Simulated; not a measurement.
# FeSi (CsCl type): energy and pressure against volume, part 2 of 2

The task, for FeSi (CsCl type): map energy and pressure against volume.

DFT PBE, scalar-relativistic, plane waves, PAW.

**6. Volume × 0.85**

input.yaml reads:

```yaml
crystal:
  lattice:
    - [2.623933017, 0.0, 0.0]
    - [0.0, 2.623933017, 0.0]
    - [0.0, 0.0, 2.623933017]
  atoms:
    - { symbol: Fe, position: [0.0, 0.0, 0.0] }
    - { symbol: Si, position: [0.5, 0.5, 0.5] }
scf:
  occupations: { method: gaussian, width: 0.05 }
output:
  forces: true
  stress: true
  eigenvalues: true
hamiltonian:
  xc: pbe
basis:
  ecutwfc: 500
kpoints:
  mp_grid: { grid: [18, 18, 18] }
```

On the command line:

```bash
dft run input.yaml --threads 3 --pin off --max-ram 8192MiB --backend cpu --events-out ev --progress --plain --runs-dir out
```

What it wrote, cut to the lines that bear on the results:

```text
[...]
SCF converged after 6 iterations
Free energy (F): -5116.867148 eV
[...]
E sigma→0 (E₀):  -5116.866663 eV
Entropy (-TS):   -0.000970 eV (-0.485 meV/atom)
Fermi energy:    21.829876 eV
[...]
--- Forces (eV/Å), atoms counted from 1 ---
  atom   1  Fe    -0.00000000     0.00000000    -0.00000000
  atom   2  Si    -0.00000000     0.00000000    -0.00000000
[...]
--- Stress (GPa, compression-positive) ---
       49.947862      -0.000000       0.000000
       -0.000000      49.947862       0.000000
        0.000000       0.000000      49.947862
  P = ⅓ Tr σ = 49.9479 GPa (499.479 kbar)
--- Band table (eV; the first three rows and the last of 220) ---
  k-point 0: bands = ["-65.6581", "-31.7151", "-31.7151", "-31.7151", "6.0697", "16.9248", "16.9248", "20.6785", "20.6785", "20.6785", "25.5345", "25.5345", "25.5345", "30.2932"]
[...]
```

Run time: 1.5 s. Hardware: 3 threads of Arm Neoverse V1, shared host; peak memory 0.35 GiB.

**7. Volume × 0.8**

Changes to input.yaml since step 6:

```diff
@@ -2,5 +2,5 @@
   lattice:
-    - [2.623933017, 0.0, 0.0]
-    - [0.0, 2.623933017, 0.0]
-    - [0.0, 0.0, 2.623933017]
+    - [2.5714402138, 0.0, 0.0]
+    - [0.0, 2.5714402138, 0.0]
+    - [0.0, 0.0, 2.5714402138]
   atoms:
```

On the command line:

```bash
dft run input.yaml --threads 3 --pin off --max-ram 8192MiB --backend cpu --events-out ev --progress --plain --runs-dir out
```

What it wrote, cut to the lines that bear on the results:

```text
[...]
SCF converged after 6 iterations
Free energy (F): -5116.440065 eV
[...]
E sigma→0 (E₀):  -5116.439602 eV
Entropy (-TS):   -0.000925 eV (-0.463 meV/atom)
Fermi energy:    23.352712 eV
[...]
--- Forces (eV/Å), atoms counted from 1 ---
  atom   1  Fe    -0.00000000     0.00000000     0.00000000
  atom   2  Si     0.00000000     0.00000000     0.00000000
[...]
--- Stress (GPa, compression-positive) ---
       80.286180       0.000000       0.000000
       -0.000000      80.286180       0.000000
        0.000000      -0.000000      80.286180
  P = ⅓ Tr σ = 80.2862 GPa (802.862 kbar)
--- Band table (eV; the first three rows and the last of 220) ---
  k-point 0: bands = ["-64.2725", "-30.3237", "-30.3237", "-30.3237", "7.0093", "17.9714", "17.9714", "22.0813", "22.0813", "22.0813", "27.3031", "27.3031", "27.3031", "32.0159"]
[...]
```

Run time: 1.6 s. Hardware: 3 threads of Arm Neoverse V1, shared host; peak memory 0.35 GiB.

**8. Volume × 0.75**

Changes to input.yaml since step 7:

```diff
@@ -2,5 +2,5 @@
   lattice:
-    - [2.5714402138, 0.0, 0.0]
-    - [0.0, 2.5714402138, 0.0]
-    - [0.0, 0.0, 2.5714402138]
+    - [2.5167120211, 0.0, 0.0]
+    - [0.0, 2.5167120211, 0.0]
+    - [0.0, 0.0, 2.5167120211]
   atoms:
@@ -14,2 +14,6 @@
   eigenvalues: true
+  write_density: true
+  write_potential: true
+  elf: true
+  volumetric_format: npy
 hamiltonian:
```

On the command line:

```bash
dft run input.yaml --threads 3 --pin off --max-ram 8192MiB --backend cpu --events-out ev --progress --plain --runs-dir out
```

What it wrote, cut to the lines that bear on the results:

```text
Warning: RAYON_NUM_THREADS=3 ignored (pool sized by the plan → 3); use --threads N
[...]
[... 4 set-up lines as earlier in the session ...]
[...]
Crystal: 2 atoms, lattice volume = 15.940 Å³
Basis set: ecut = 500 eV, 437 PW (Γ), exchange–correlation on 40×40×40 points (8 copies of the dense FFT grid, shifted against one another)
Bands: 14, of which v1, the nominal top of the filled ones, is band 10 counted from 1 (9 counted from 0)
[... 1 set-up line as earlier in the session ...]
Space group: Pm-3m (ITA 221), of the structure as read, at distance tolerance 2.5e-5 Å
k-points: 220 of 5832
[...]
SCF iter   1: F=—  HF=-5115.781854 eV  |F-HF|=—  |Δ(HF+E_count)|=         —  Δρ=1.35e-2  dr2=2.01e-2  ethr=1.77e-3  ⟨swp⟩=5.8  Hψ=16766  notcnv=0
[...]
SCF iter   6: F=-5115.777444 eV  HF=-5115.777444 eV  |F-HF|=7.28e-9  |Δ(HF+E_count)|=   1.68e-8  Δρ=1.08e-5  dr2=7.89e-9  ethr=5.00e-10  ⟨swp⟩=9.2  Hψ=21251  notcnv=0
[...]
SCF converged after 6 iterations
Free energy (F): -5115.777444 eV
[...]
E sigma→0 (E₀):  -5115.777030 eV
Entropy (-TS):   -0.000828 eV (-0.414 meV/atom)
Fermi energy:    25.040246 eV
[...]
--- Forces (eV/Å), atoms counted from 1 ---
  atom   1  Fe    -0.00000000     0.00000000     0.00000000
  atom   2  Si     0.00000000     0.00000000    -0.00000000
[...]
--- Stress (GPa, compression-positive) ---
      121.567294       0.000000       0.000000
       -0.000000     121.567294       0.000000
        0.000000       0.000000     121.567294
  P = ⅓ Tr σ = 121.5673 GPa (1215.673 kbar)
--- Band table (eV; the first three rows and the last of 220) ---
  k-point 0: bands = ["-62.7407", "-28.7821", "-28.7821", "-28.7821", "8.0902", "19.1245", "19.1245", "23.6398", "23.6398", "23.6398", "29.3031", "29.3031", "29.3031", "33.9453"]
[...]
```

Run time: 2.1 s. Hardware: 3 threads of Arm Neoverse V1, shared host; peak memory 0.35 GiB.

Density in a lattice plane of the grid's cell (edges 2.52 and 2.52 Å, at 0.000 of the third edge), which holds Fe.

Ten even steps from ' ' (0.44 e/Å³) to '@' (35.66 e/Å³):
```
%%##**==::..                          ..::==**##
**++==--::..                          ..::--==++
----::::..                              ..::::--
::......                                  ......
                                                
                                                
                                                
                                                
                                                
                                                
                                                
                                                
                                                
                                                
                                                
::......                                  ......
----::::..                              ..::::--
**++==--::..                          ..::--==++
%%##**==::..                          ..::==**##
@@%%##++--..                          ..--++##%%
```
Columns run along the first of these edges and rows up along the second, over one cell in 24 and 20 even steps from the bottom left corner. Atoms in the plane (fractional): Fe at (0.00, 0.00).

ELF in the same plane.

Values, 12 rows by 12 columns:
```
0.82 0.75 0.56 0.31 0.19 0.26 0.36 0.26 0.19 0.31 0.56 0.75
0.60 0.56 0.43 0.27 0.21 0.32 0.41 0.32 0.21 0.27 0.43 0.56
0.32 0.31 0.27 0.23 0.27 0.39 0.45 0.39 0.27 0.23 0.27 0.31
0.17 0.19 0.21 0.27 0.36 0.45 0.48 0.45 0.36 0.27 0.21 0.19
0.24 0.26 0.32 0.39 0.45 0.48 0.49 0.48 0.45 0.39 0.32 0.26
0.35 0.36 0.41 0.45 0.48 0.49 0.50 0.49 0.48 0.45 0.41 0.36
0.24 0.26 0.32 0.39 0.45 0.48 0.49 0.48 0.45 0.39 0.32 0.26
0.17 0.19 0.21 0.27 0.36 0.45 0.48 0.45 0.36 0.27 0.21 0.19
0.32 0.31 0.27 0.23 0.27 0.39 0.45 0.39 0.27 0.23 0.27 0.31
0.60 0.56 0.43 0.27 0.21 0.32 0.41 0.32 0.21 0.27 0.43 0.56
0.82 0.75 0.56 0.31 0.19 0.26 0.36 0.26 0.19 0.31 0.56 0.75
0.90 0.82 0.60 0.32 0.17 0.24 0.35 0.24 0.17 0.32 0.60 0.82
```
Columns run along the first of these edges and rows up along the second, over one cell in 12 and 12 even steps from the bottom left corner. Atoms in the plane (fractional): Fe at (0.00, 0.00).

Both are smooth fields of the valence electrons: close to the nuclei they are not physical.

Outside the cores ELF peaks at 0.58 in the shell around Si, 1.0 Å from Si.

**9. Volume × 0.71**

input.yaml reads:

```yaml
crystal:
  lattice:
    - [2.471150629, 0.0, 0.0]
    - [0.0, 2.471150629, 0.0]
    - [0.0, 0.0, 2.471150629]
  atoms:
    - { symbol: Fe, position: [0.0, 0.0, 0.0] }
    - { symbol: Si, position: [0.5, 0.5, 0.5] }
scf:
  occupations: { method: gaussian, width: 0.05 }
output:
  forces: true
  stress: true
  eigenvalues: true
hamiltonian:
  xc: pbe
basis:
  ecutwfc: 500
kpoints:
  mp_grid: { grid: [18, 18, 18] }
```

On the command line:

```bash
dft run input.yaml --threads 3 --pin off --max-ram 8192MiB --backend cpu --events-out ev --progress --plain --runs-dir out
```

What it wrote, cut to the lines that bear on the results:

```text
Warning: RAYON_NUM_THREADS=3 ignored (pool sized by the plan → 3); use --threads N
[...]
[... 4 set-up lines as earlier in the session ...]
[...]
Crystal: 2 atoms, lattice volume = 15.090 Å³
Basis set: ecut = 500 eV, 389 PW (Γ), exchange–correlation on 40×40×40 points (8 copies of the dense FFT grid, shifted against one another)
Bands: 14, of which v1, the nominal top of the filled ones, is band 10 counted from 1 (9 counted from 0)
[... 2 set-up lines as earlier in the session ...]
k-points: 220 of 5832
[...]
SCF iter   1: F=—  HF=-5115.028838 eV  |F-HF|=—  |Δ(HF+E_count)|=         —  Δρ=1.51e-2  dr2=2.13e-2  ethr=1.77e-3  ⟨swp⟩=5.9  Hψ=17252  notcnv=0
[...]
SCF iter   6: F=-5115.022440 eV  HF=-5115.022440 eV  |F-HF|=5.68e-9  |Δ(HF+E_count)|=   6.96e-8  Δρ=7.49e-6  dr2=4.01e-9  ethr=5.00e-10  ⟨swp⟩=6.5  Hψ=14941  notcnv=0
[...]
SCF converged after 6 iterations
Free energy (F): -5115.022440 eV
[...]
E sigma→0 (E₀):  -5115.022057 eV
Entropy (-TS):   -0.000766 eV (-0.383 meV/atom)
Fermi energy:    26.547112 eV
[...]
--- Forces (eV/Å), atoms counted from 1 ---
  atom   1  Fe    -0.00000000     0.00000000     0.00000000
  atom   2  Si     0.00000000     0.00000000     0.00000000
[...]
--- Stress (GPa, compression-positive) ---
      164.742044       0.000000      -0.000000
       -0.000000     164.742044       0.000000
        0.000000       0.000000     164.742044
  P = ⅓ Tr σ = 164.7420 GPa (1647.420 kbar)
--- Band table (eV; the first three rows and the last of 220) ---
  k-point 0: bands = ["-61.3817", "-27.4110", "-27.4110", "-27.4110", "9.0775", "20.1431", "20.1431", "25.0280", "25.0280", "25.0280", "31.0990", "31.0990", "31.0990", "35.6651"]
[...]
```

It took 1.7 s on 3 threads of Arm Neoverse V1, shared host; peak memory 0.34 GiB.

**10. Equation of state**

volume (Å³/atom), energy (meV/atom) and a bar:
```
     7.55     1121.0 ##############################
     7.97      743.5 ####################
     8.50      412.2 ###########
     9.03      198.7 #####
     9.56       72.5 ##
    10.10       11.6 
    10.63        0.0 
    11.05       17.9
```

**11. Results**

This closing draws on all 2 parts.

| step | volume (Å³/atom) | pressure (GPa) | energy above the lowest (meV/atom) | gap on the mesh (eV) | time |
| --- | --- | --- | --- | --- | --- |
| 2 | 11.05 | -10.6 | 17.9 | 0.00 | 2.4 s |
| 3 | 10.63 | -2.6 | 0.0 | 0.00 | 1.8 s |
| 4 | 10.10 | 10.1 | 11.6 | 0.00 | 2.1 s |
| 5 | 9.56 | 27.3 | 72.5 | 0.00 | 2 s |
| 6 | 9.03 | 49.9 | 198.7 | 0.00 | 1.5 s |
| 7 | 8.50 | 80.3 | 412.2 | 0.00 | 1.6 s |
| 8 | 7.97 | 121.6 | 743.5 | 0.00 | 2.1 s |
| 9 | 7.55 | 164.7 | 1121.0 | 0.00 | 1.7 s |

**Reading.** One third-order fit doesn't meet energies and pressures over this whole range closely enough, so no modulus is quoted. The final runs have no spin polarisation, so no magnetic state was tried and one may lie lower.
